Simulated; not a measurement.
# LiNiP: the cost of one run

Program: an electronic-structure code. Level of theory: DFT PBE, scalar-relativistic, plane waves, PAW. These are calculated values, not measurements.

## (1) The structure to begin with

The structure is hexagonal, space group P-6m2 (No. 187). Conventional cell: a = 4.416 Å, b = 4.416 Å, c = 4.511 Å, α = 90.00°, β = 90.00°, γ = 120.00°. Ba (site symmetry -6m2) has 6 Li at 3.40 Å and 6 P at 3.40 Å as nearest neighbours. Li (site symmetry -6m2) is surrounded by 3 P at 2.55 Å. P (site symmetry -6m2) has 3 Li at 2.55 Å and 6 Ba at 3.40 Å as nearest neighbours.

Structure file:

```
Ba Li P
1.0
     4.41554    0.00000    0.00000
    -2.20777    3.82397    0.00000
     0.00000    0.00000    4.51072
Ba Li P
1 1 1
Direct
  0.00000 0.00000 0.00000
  0.33333 0.66667 0.50000
  0.66667 0.33333 0.50000
```

It goes back to an entry of the Materials Project, which need not be the stable form.

It is the result of an earlier relaxation at this level (volume 25.39 Å³/atom; gap on the mesh: 0.74 eV).

## (2) Swap Ba → Ni

The start of LiNiP: fractional positions of relaxed BaLiP, cell scaled by 0.859, a guess from tabulated radii. Atoms that may carry a moment start with parallel spins.

## (3) A first look at the start (LiNiP)

input.yaml reads:

```yaml
crystal:
  lattice:
    - [3.7918208631, 0.0, 0.0]
    - [-1.8959104316, 3.283813194, 0.0]
    - [0.0, 0.0, 3.8735556977]
  atoms:
    - { symbol: Ni, position: [0.0, 0.0, 0.0], spin: 2.0 }
    - { symbol: Li, position: [0.3333333333, 0.6666666667, 0.5] }
    - { symbol: P, position: [0.6666666667, 0.3333333333, 0.5] }
basis:
  ecutwfc: 420
kpoints:
  mp_grid: { grid: [6, 6, 6] }
hamiltonian:
  xc: pbe
scf:
  occupations: { method: gaussian, width: 0.1 }
  lower_state_search: "off"
output:
  forces: true
  stress: true
  eigenvalues: true
  populations: true
magnetization:
  spin_polarized: true
```

Q: Estimate wall time and peak memory on 1 thread of an Arm CPU, shared host.

About 9.8 s, with a peak of 0.32 GiB.
